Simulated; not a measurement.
This script for a comparison of dispersion corrections of CH5BFN, SMILES BNCF with the program through its Python package holds a mistake.

The script, `disp_ch5bfn.py`:
```python
'''Dispersion corrections for CH5BFN.'''

import dft as az

BASIS = 'def2-SVP'
CHARGE = 1

mol = (
    az.Crystal.molecule()
    .atom('B', (-0.4093, 1.0481, -0.6972))
    .atom('N', (0.3401, 0.5072, 0.4541))
    .atom('C', (0.0429, -0.9206, 0.5812))
    .atom('F', (0.6213, -1.6127, -0.5081))
    .atom('H', (-0.2883, 0.6895, -1.8279))
    .atom('H', (-1.2256, 1.9847, -0.5147))
    .atom('H', (1.3842, 0.6345, 0.2322))
    .atom('H', (-0.9745, -1.0948, 0.7193))
    .atom('H', (0.5977, -1.2822, 1.5439))
)

base = mol.calculation().basis(gaussian=BASIS).charge(CHARGE)
for name in ['b3lyp', 'blyp']:
    for correction in ('d3bj', 'd4'):
        summary = base.functional(name, dispersion=correction).run(threads=1).report
        print(f'{name:8s} {correction:5s} total {summary["free_energy_ev"]:.5f} eV, of which dispersion {1000 * summary["dispersion"]["energy"]["ev"]:.2f} meV')
```

```console
$ python disp_ch5bfn.py
b3lyp    d3bj  total -5986.75149 eV, of which dispersion -218.68 meV
b3lyp    d4    total -5986.69040 eV, of which dispersion -157.59 meV
blyp     d3bj  total -5985.11277 eV, of which dispersion -270.21 meV
blyp     d4    total -5985.06884 eV, of which dispersion -226.28 meV
```

The script ran to its end, but the result can't be trusted. Why?

The fault: the net charge is wrong for this system. The correction:

```diff
--- before
+++ after
@@ -5,3 +5,2 @@
 BASIS = 'def2-SVP'
-CHARGE = 1
 
@@ -20,3 +19,3 @@
 
-base = mol.calculation().basis(gaussian=BASIS).charge(CHARGE)
+base = mol.calculation().basis(gaussian=BASIS)
 for name in ['b3lyp', 'blyp']:
```

After the fix:

```console
$ python disp_ch5bfn.py
b3lyp    d3bj  total -5996.40000 eV, of which dispersion -218.68 meV
b3lyp    d4    total -5996.37235 eV, of which dispersion -191.03 meV
blyp     d3bj  total -5994.34142 eV, of which dispersion -270.21 meV
blyp     d4    total -5994.34548 eV, of which dispersion -274.27 meV
```

Caveats:
- Total energies depend on the basis set; only differences at equal settings carry meaning.
- The geometry is a force-field or estimated start, not a minimum of this method, and the basis set is short of its limit. D4 holds the three-body term, and d3bj doesn't.
- b3lyp holds the VWN-RPA fit, as in Gaussian; the form of ORCA and Turbomole is b3lyp5.
- Wall time of the script: 6.5 s on 1 thread of Arm Neoverse V2, with other jobs on the host, peak memory 0.2 GiB.
